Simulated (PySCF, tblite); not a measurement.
# C5H12B2ClP: geometry, infrared bands and NMR shifts

Aim: predict the infrared bands and NMR shifts of C5H12B2ClP (`C=CC(C)(C)BPBCl`).

The runs use tblite 0.8.0 and PySCF 2.14.0, with density-fitted response routines of our own; the level of theory stands in each step. All values are computed, except where a source is named. Atoms are numbered from 0 throughout.

## Step 1: The starting structure

21 atoms, charge 0, multiplicity 1; geometry from: force field or distance geometry start.

Bonds of the start (Å): C0–C1 1.33, C1–C2 1.49, C2–C3 1.52, C2–C4 1.53, C2–B5 1.57, B5–P6 1.95, P6–B7 1.90, B7–Cl8 1.86, C0–H9 1.08, C0–H10 1.09, C1–H11 1.08, C3–H12 1.12, C3–H13 1.11, C3–H14 1.10, C4–H15 1.10, C4–H16 1.10, C4–H17 1.11, B5–H18 1.20, P6–H19 1.46, B7–H20 1.19.

## Step 2: Optimising the geometry with GFN2-xTB

What the job is given:

```
{"job": {"kind": "relax", "xc": "GFN2-xTB", "basis": "xTB"}, "charge": 0, "multiplicity": 1}
C     -2.851800    -0.242200     0.836200
C     -1.870500     0.523900     0.375800
C     -0.511900     0.011900     0.047000
C     -0.645800    -0.792500    -1.231700
C      0.323600     1.263900    -0.205900
B      0.189500    -0.766500     1.222800
P      2.122300    -0.565300     1.396800
B      2.933600    -0.285200    -0.300900
Cl     3.813800     1.320900    -0.613100
H     -2.704100    -1.300600     0.976100
H     -3.841600     0.156100     1.078800
H     -2.094200     1.577500     0.273000
H     -0.872200    -1.869500    -1.038200
H     -1.469800    -0.332500    -1.816100
H      0.264700    -0.681200    -1.831400
H      1.023900     1.420600     0.633400
H     -0.339900     2.136000    -0.285700
H      0.863700     1.172900    -1.173300
H     -0.181900    -1.889500     1.415100
H      2.494000     0.416000     2.405400
H      3.345700    -1.258000    -0.855000
```

Launch:

```console
$ OMP_NUM_THREADS=1 python probes_run.py task.json out
```

One launch serves the whole session: the jobs run in the order shown.

Log:

```text
step      E/eV     max force
  0    -714.85065    2.129
  1    -715.15401    1.526
  2    -715.47143    1.604
  3    -715.64665    1.422
  4    -715.83867    1.018
  5    -715.93776    0.662
  6    -715.99828    0.548
  7    -716.05828    0.488
  8    -716.08964    0.557
  9    -716.11961    0.574
 10    -716.14963    0.539
 11    -716.17811    0.539
 12    -716.20411    0.499
 13    -716.22578    0.446
 14    -716.24054    0.366
 15    -716.25231    0.369
 16    -716.26488    0.289
 17    -716.27591    0.266
 18    -716.28543    0.187
 19    -716.29502    0.275
 20    -716.30561    0.275
 21    -716.31779    0.311
 22    -716.33074    0.300
 23    -716.34244    0.282
 24    -716.35342    0.282
 25    -716.36501    0.345
 26    -716.37619    0.323
 27    -716.38667    0.245
 28    -716.39789    0.283
 29    -716.41056    0.304
 30    -716.42488    0.357
 31    -716.43935    0.331
 32    -716.45068    0.255
 33    -716.46037    0.298
 34    -716.46592    0.402
 35    -716.47906    0.335
 36    -716.48833    0.271
 37    -716.50697    0.215
 38    -716.51256    0.235
 39    -716.52452    0.184
 40    -716.53020    0.175
 41    -716.53658    0.217
 42    -716.54316    0.251
 43    -716.54971    0.192
 44    -716.55610    0.142
 45    -716.55983    0.149
 46    -716.56498    0.134
 47    -716.57101    0.153
 48    -716.57790    0.174
 49    -716.58474    0.257
 50    -716.59150    0.261
 51    -716.59863    0.248
 52    -716.60613    0.186
 53    -716.61338    0.187
 54    -716.62020    0.271
 55    -716.62787    0.240
 56    -716.63654    0.231
 57    -716.64331    0.246
 58    -716.65047    0.247
 59    -716.66006    0.227
 60    -716.67090    0.229
 61    -716.68157    0.279
 62    -716.68979    0.255
 63    -716.69881    0.199
 64    -716.70679    0.189
 65    -716.71381    0.143
 66    -716.71911    0.157
 67    -716.72372    0.137
 68    -716.72878    0.141
 69    -716.73259    0.137
 70    -716.73671    0.132
 71    -716.74212    0.159
 72    -716.74898    0.215
 73    -716.75690    0.215
 74    -716.76652    0.214
 75    -716.77626    0.246
 76    -716.78880    0.248
 77    -716.80020    0.240
 78    -716.81172    0.165
 79    -716.81522    0.133
 80    -716.81805    0.116
 81    -716.82027    0.100
 82    -716.82411    0.102
 83    -716.82676    0.133
 84    -716.83026    0.123
 85    -716.83490    0.182
 86    -716.84046    0.165
 87    -716.84617    0.160
 88    -716.85024    0.147
 89    -716.85511    0.159
 90    -716.85881    0.189
 91    -716.86361    0.177
 92    -716.87058    0.132
 93    -716.87513    0.189
 94    -716.87953    0.169
 95    -716.88280    0.206
 96    -716.88627    0.208
 97    -716.88968    0.106
 98    -716.89328    0.108
 99    -716.89547    0.102
100    -716.89747    0.124
101    -716.89988    0.104
102    -716.90380    0.104
103    -716.90581    0.126
104    -716.90782    0.135
105    -716.90991    0.127
106    -716.91327    0.132
107    -716.91663    0.138
108    -716.91980    0.121
109    -716.92145    0.109
110    -716.92272    0.078
111    -716.92376    0.071
112    -716.92532    0.077
113    -716.92627    0.068
114    -716.92754    0.060
115    -716.92853    0.068
116    -716.92953    0.065
117    -716.93058    0.070
118    -716.93171    0.077
119    -716.93276    0.086
120    -716.93370    0.090
121    -716.93472    0.076
122    -716.93593    0.066
123    -716.93754    0.097
124    -716.93898    0.091
125    -716.94009    0.085
126    -716.94085    0.061
127    -716.94153    0.065
128    -716.94232    0.057
129    -716.94312    0.054
130    -716.94363    0.036
131    -716.94390    0.028
132    -716.94412    0.033
133    -716.94441    0.033
134    -716.94481    0.036
135    -716.94526    0.043
136    -716.94570    0.050
137    -716.94614    0.050
138    -716.94664    0.042
139    -716.94720    0.048
140    -716.94770    0.046
141    -716.94806    0.047
142    -716.94833    0.049
143    -716.94859    0.041
144    -716.94890    0.044
145    -716.94926    0.049
146    -716.94971    0.060
147    -716.95024    0.065
148    -716.95082    0.060
149    -716.95143    0.054
150    -716.95212    0.057
151    -716.95286    0.054
152    -716.95357    0.047
153    -716.95408    0.046
154    -716.95439    0.033
155    -716.95456    0.041
156    -716.95474    0.027
157    -716.95493    0.031
158    -716.95515    0.024
159    -716.95526    0.025
160    -716.95540    0.024
161    -716.95552    0.027
162    -716.95568    0.037
163    -716.95586    0.042
164    -716.95607    0.037
165    -716.95625    0.026
166    -716.95639    0.029
167    -716.95652    0.038
168    -716.95667    0.042
169    -716.95685    0.033
170    -716.95709    0.032
171    -716.95732    0.050
172    -716.95751    0.055
173    -716.95767    0.043
174    -716.95779    0.025
175    -716.95790    0.023
176    -716.95802    0.023
177    -716.95816    0.028
178    -716.95828    0.024
179    -716.95838    0.020
180    -716.95847    0.022
181    -716.95854    0.021
182    -716.95863    0.019
183    -716.95872    0.019
184    -716.95881    0.024
185    -716.95889    0.021
186    -716.95897    0.018
187    -716.95905    0.020
188    -716.95914    0.025
189    -716.95923    0.024
190    -716.95930    0.016
191    -716.95935    0.014
192    -716.95937    0.011
193    -716.95939    0.011
194    -716.95941    0.010
195    -716.95943    0.013
196    -716.95946    0.014
197    -716.95949    0.012
198    -716.95951    0.011
199    -716.95953    0.011
200    -716.95955    0.010
201    -716.95957    0.012
202    -716.95960    0.018
203    -716.95963    0.017
204    -716.95967    0.013
205    -716.95969    0.010
206    -716.95972    0.012
207    -716.95975    0.011
208    -716.95978    0.011
209    -716.95980    0.010
```

Step by step: (not every step is listed)

| step | energy from step 0 (eV) | largest force (eV/Å) |
| --- | --- | --- |
| 0 | 0.0000 | 2.1291 |
| 1 | -0.3034 | 1.5264 |
| 2 | -0.6208 | 1.6037 |
| 3 | -0.7960 | 1.4219 |
| 4 | -0.9880 | 1.0183 |
| 5 | -1.0871 | 0.6625 |
| 6 | -1.1476 | 0.5476 |
| 7 | -1.2076 | 0.4876 |
| 8 | -1.2390 | 0.5567 |
| 27 | -1.5360 | 0.2448 |
| 46 | -1.7143 | 0.1339 |
| 65 | -1.8632 | 0.1434 |
| 84 | -1.9796 | 0.1230 |
| 103 | -2.0552 | 0.1258 |
| 122 | -2.0853 | 0.0661 |
| 141 | -2.0974 | 0.0467 |
| 160 | -2.1048 | 0.0240 |
| 179 | -2.1077 | 0.0197 |
| 198 | -2.1089 | 0.0112 |
| 204 | -2.1090 | 0.0130 |
| 205 | -2.1090 | 0.0102 |
| 206 | -2.1091 | 0.0119 |
| 207 | -2.1091 | 0.0107 |
| 208 | -2.1091 | 0.0110 |
| 209 | -2.1091 | 0.0099 |

Distances of close pairs at the start and the end, largest changes first:

| bond | before (Å) | after (Å) | change (Å) |
| --- | --- | --- | --- |
| B7–Cl8 | 1.858 | 1.709 | -0.149 |
| B5–P6 | 1.951 | 1.822 | -0.129 |
| P6–H19 | 1.455 | 1.375 | -0.081 |
| P6–B7 | 1.902 | 1.833 | -0.069 |
| C3–H12 | 1.117 | 1.086 | -0.031 |
| B5–H18 | 1.198 | 1.173 | -0.026 |
| C2–B5 | 1.575 | 1.598 | +0.024 |
| C4–H17 | 1.112 | 1.089 | -0.023 |

The final coordinates are the input of the step that follows.

## Step 3: Vibrational analysis with GFN2-xTB

What the job is given:

```
{"job": {"kind": "ir", "xc": "GFN2-xTB", "basis": "xTB"}, "charge": 0, "multiplicity": 1}
C     -2.720925    -0.487370     0.921527
C     -1.585449     0.188215     0.897800
C     -0.556000     0.201699    -0.208246
C     -1.095154    -0.426018    -1.499699
C     -0.189993     1.665048    -0.494131
B      0.625253    -0.677901     0.413012
P      2.116464     0.004522     1.206984
B      3.596298    -1.024609     0.874386
Cl     5.099725    -0.290062     0.528177
H     -3.041145    -1.122637     0.114605
H     -3.390762    -0.424803     1.763117
H     -1.320376     0.807609     1.746361
H     -1.322992    -1.478592    -1.357937
H     -1.996727     0.089503    -1.826652
H     -0.348744    -0.347098    -2.287461
H      0.138078     2.167739     0.413943
H     -1.054257     2.199694    -0.885783
H      0.610393     1.720592    -1.230337
H      0.492088    -1.841303     0.476801
H      2.392520     1.286190     0.793003
H      3.542785    -2.193472     0.949463
```

Log:

```text
mode    cm-1     km/mol
  1      18.2      0.21
  2      34.6      0.11
  3      49.4      0.23
  4     106.6      0.18
  5     121.3      0.87
  6     185.8      0.87
  7     209.3      1.30
  8     244.1      0.40
  9     255.3      0.43
 10     280.4     10.01
 11     287.6      0.38
 12     324.1      0.30
 13     370.0      5.44
 14     392.3      0.15
 15     476.9     46.76
 16     526.4      3.24
 17     622.0      6.75
 18     640.0     37.89
 19     682.7     30.92
 20     698.8     53.68
 21     733.7     16.30
 22     805.9     98.01
 23     826.0      3.32
 24     836.6     66.73
 25     884.9     54.89
 26     896.6     16.16
 27     966.3      1.25
 28     969.3      3.53
 29    1009.8     13.55
 30    1022.2     30.99
 31    1025.4    103.52
 32    1041.9     41.17
 33    1061.2    257.48
 34    1167.2     33.84
 35    1192.2      6.21
 36    1233.8      0.46
 37    1308.8      4.78
 38    1397.9      3.37
 39    1409.8      2.15
 40    1418.8      1.47
 41    1497.0      1.16
 42    1499.0      2.49
 43    1507.1      3.37
 44    1515.9      7.56
 45    1694.2     12.96
 46    2402.5     70.26
 47    2612.1     29.74
 48    2622.1    114.19
 49    3011.2     21.75
 50    3013.3     21.18
 51    3015.9     70.79
 52    3022.4     12.50
 53    3028.7     48.96
 54    3037.9     43.11
 55    3048.0     29.57
 56    3103.6     34.28
 57    3133.9     36.95
```

The strongest bands and the atoms that carry them (share of the mass-weighted mode):

| cm⁻¹ | km/mol | atoms |
| --- | --- | --- |
| 806 | 98.0 | B7 52 %, H20 21 %, P6 15 % |
| 837 | 66.7 | H19 74 % |
| 885 | 54.9 | H10 37 %, C0 17 %, H9 12 % |
| 1025 | 103.5 | H20 56 %, B7 17 % |
| 1061 | 257.5 | H18 32 %, B5 25 %, H13 10 % |
| 2402 | 70.3 | H19 97 % |
| 2622 | 114.2 | H18 85 % |
| 3016 | 70.8 | H13 55 %, H15 17 %, H16 11 % |

## Step 4: NMR shieldings: PBE0/pcSseg-1

The job, as its differences from that of step 3:

```diff
@@ -1,2 +1,2 @@
-{"job": {"kind": "ir", "xc": "GFN2-xTB", "basis": "xTB"}, "charge": 0, "multiplicity": 1}
+{"job": {"kind": "nmr", "xc": "PBE0", "basis": "pcSseg-1"}, "charge": 0, "multiplicity": 1}
 C     -2.720925    -0.487370     0.921527
```

With the program's defaults for keys left out, this is: GIAO PBE0/pcSseg-1 NMR shielding, non-relativistic, gas phase.

Log:

```text
coarse grid: 18296 points
cycle   1  E = -1048.2489569871  dE =  9.411e-01  |g| = 4.249e-01  |ddm| = 4.038e+00
cycle   2  E = -1048.2415854843  dE =  7.372e-03  |g| = 4.655e-01  |ddm| = 9.255e-01
cycle   3  E = -1048.3010116652  dE = -5.943e-02  |g| = 5.754e-02  |ddm| = 5.441e-01
cycle   4  E = -1048.3016442008  dE = -6.325e-04  |g| = 3.559e-02  |ddm| = 1.089e-01
cycle   5  E = -1048.3019589067  dE = -3.147e-04  |g| = 1.020e-02  |ddm| = 4.124e-02
cycle   6  E = -1048.3019860277  dE = -2.712e-05  |g| = 2.519e-03  |ddm| = 1.234e-02
cycle   7  E = -1048.3019874166  dE = -1.389e-06  |g| = 8.594e-04  |ddm| = 2.581e-03
final grid: 166592 points
cycle   8  E = -1048.3540282701  dE = -7.518e-05  |g| = 9.768e-03  |ddm| = 4.592e-02
cycle   9  E = -1048.3540166266  dE =  1.164e-05  |g| = 1.164e-02  |ddm| = 2.075e-02
cycle  10  E = -1048.3540532458  dE = -3.662e-05  |g| = 1.645e-03  |ddm| = 1.277e-02
cycle  11  E = -1048.3540538643  dE = -6.184e-07  |g| = 5.349e-04  |ddm| = 1.940e-03
cycle  12  E = -1048.3540539371  dE = -7.281e-08  |g| = 1.131e-04  |ddm| = 5.869e-04
cycle  13  E = -1048.3540539403  dE = -3.246e-09  |g| = 3.517e-05  |ddm| = 1.752e-04
cycle  14  E = -1048.3540539406  dE = -3.074e-10  |g| = 7.333e-06  |ddm| = 3.679e-05
converged SCF energy = -1048.3540539406

GIAO shielding tensors (ppm)
atom      isotropic    diamagn.    paramagn.     s11        s22        s33       span
  0 C       64.265     253.897    -189.632    -46.811     68.897    170.710    217.522
  1 C       37.438     259.392    -221.955    -81.219     49.832    143.700    224.919
  2 C      144.702     246.559    -101.858    113.484    148.976    171.644     58.160
  3 C      162.487     248.386     -85.899    141.216    163.820    182.424     41.208
  4 C      157.377     249.781     -92.404    143.173    149.126    179.833     36.660
  5 B       26.578     197.350    -170.772    -48.308      9.396    118.648    166.956
  6 P      353.072     972.956    -619.884    188.630    427.135    443.450    254.820
  7 B       32.440     193.222    -160.781    -38.333     21.512    114.142    152.475
  8 Cl     676.590    1146.441    -469.851    386.619    562.838   1080.312    693.693
  9 H       26.274      32.639      -6.365     22.510     24.741     31.571      9.061
 10 H       26.182      28.858      -2.676     23.516     24.968     30.062      6.545
 11 H       25.953      33.663      -7.710     23.435     24.247     30.177      6.742
 12 H       30.150      32.623      -2.472     26.586     27.263     36.602     10.017
 13 H       30.730      32.132      -1.402     27.272     28.204     36.714      9.442
 14 H       30.591      31.779      -1.189     26.484     29.072     36.215      9.731
 15 H       30.283      33.458      -3.175     26.246     29.468     35.135      8.889
 16 H       30.680      31.931      -1.251     26.490     29.168     36.383      9.893
 17 H       30.489      33.034      -2.544     27.030     28.618     35.820      8.790
 18 H       24.371      32.681      -8.310     18.533     25.999     28.581     10.048
 19 H       26.978      33.665      -6.687     22.574     28.757     29.601      7.027
 20 H       24.354      28.151      -3.797     22.551     23.632     26.879      4.328
```

Run time: 93 s. Hardware: 1 thread of Arm Neoverse N1, shared host; peak memory 1.1 GiB.

The references, computed at this level on geometries of the same kind, shield at (ppm): 1H TMS 31.72, 13C TMS 186.9, 31P H3PO4 318.4, 11B BF3·OEt2 100.1, 35Cl HCl 950. Their shielding less the atom's gives the shift. The references are single molecules in the gas phase, so shifts against H2O, NH3, PH3, H3PO4 or CFCl3 are not on the usual liquid scales and can be off by tens of ppm. Atoms listed in one row are averaged.

| atoms | environment | σ (ppm) | δ (ppm) | δ scaled to CDCl3 |
| --- | --- | --- | --- | --- |
| C1 | alkene CH | 37.4 | 149.5 | 144.0 |
| C0 | terminal =CH2 carbon | 64.3 | 122.7 | 117.8 |
| C2 | allylic fully substituted sp3 carbon bonded to B | 144.7 | 42.2 | 39.3 |
| C3, C4 | methyl carbon | 159.9 | 27.0 | 24.4 |
| H20 | hydrogen on a boron bonded to Cl, P | 24.35 | 7.36 | – |
| H18 | hydrogen on a boron bonded to C, P | 24.37 | 7.35 | – |
| H11 | hydrogen on an alkene CH | 25.95 | 5.76 | 5.54 |
| H10 | hydrogen on a terminal =CH2 carbon | 26.18 | 5.53 | 5.32 |
| H9 | hydrogen on a terminal =CH2 carbon | 26.27 | 5.44 | 5.24 |
| H19 | hydrogen on a phosphorus bonded to 2 B | 26.98 | 4.74 | – |
| H12, H13, H14, H15, H16, H17 | hydrogen on a methyl carbon | 30.49 | 1.23 | 1.26 |
| B5 | boron bonded to C, P, H | 26.6 | 73.5 | – |
| B7 | boron bonded to Cl, P, H | 32.4 | 67.6 | – |
| P6 | phosphorus bonded to 2 B, H | 353.1 | -34.7 | – |
| Cl8 | chlorine bonded to B | 677 | 273 | – |

The scaled column applies a straight-line fit of computed shieldings to shifts measured in CDCl3, with any fitted terms for Cl, Br or S neighbours (root-mean-square error 0.16 ppm for H, 1.9 ppm for C).

Charges from the same density, by scheme (e):

| atoms | Mulliken | IAO | Hirshfeld | ESP fit |
| --- | --- | --- | --- | --- |
| C0 | -0.13 | -0.32 | -0.10 | -0.46 |
| C1 | -0.15 | -0.12 | -0.03 | -0.22 |
| C2 | -0.66 | -0.07 | -0.04 | 0.56 |
| C3, C4 | -0.17 | -0.41 | -0.12 | -0.60 |
| B5 | 0.23 | -0.10 | 0.08 | -0.01 |
| P6 | -0.16 | 0.28 | 0.04 | -0.23 |
| B7 | 0.12 | -0.16 | 0.07 | 0.20 |
| Cl8 | -0.18 | -0.03 | -0.05 | -0.12 |

Mayer bond orders: C0–C1 1.99, C1–C2 0.96, C2–C3 1.06, C2–C4 1.03, C2–B5 0.89, B5–P6 1.21, P6–B7 1.19, B7–Cl8 1.16.

## Step 5: What came out

| quantity | value |
| --- | --- |
| strongest single infrared mode (GFN2-xTB) | 1061 cm⁻¹, 257 km/mol |
| zero-point energy (GFN2-xTB) | 100.8 kcal/mol |
| 13C shifts against TMS (PBE0/pcSseg-1, means over atoms taken as alike) | 149.5, 122.7, 42.2, 27.0 ppm |
| 1H shifts against TMS (PBE0/pcSseg-1, means over atoms taken as alike) | 7.36, 7.35, 5.76, 5.53, 5.44, 4.74, 1.23 ppm |
| 11B shifts against BF3·OEt2 (PBE0/pcSseg-1) | 73.5, 67.6 ppm |
| 31P shifts against H3PO4 (PBE0/pcSseg-1) | -34.7 ppm |
| 35Cl shifts against HCl (PBE0/pcSseg-1) | 273 ppm |

Over 209 steps the energy fell by 2.109 eV; of the close pairs, B7–Cl8 changed most, 1.858 to 1.709 Å. All 57 modes are real, so the xTB geometry is a minimum. The strongest single mode, at 1061 cm⁻¹, is spread over many atoms; the largest shares are those of H18, B5. Unscaled tight-binding wavenumbers are off by several per cent, some by more. Its intensities can rank the bands wrongly. C1 (alkene CH) lies farthest downfield among carbon, at 149.5 ppm; an sp2 carbon of a C=C bond. At PBE0/pcSseg-1: The widest tensor belongs to Cl8: span 694 ppm, with a paramagnetic part of -470 ppm.
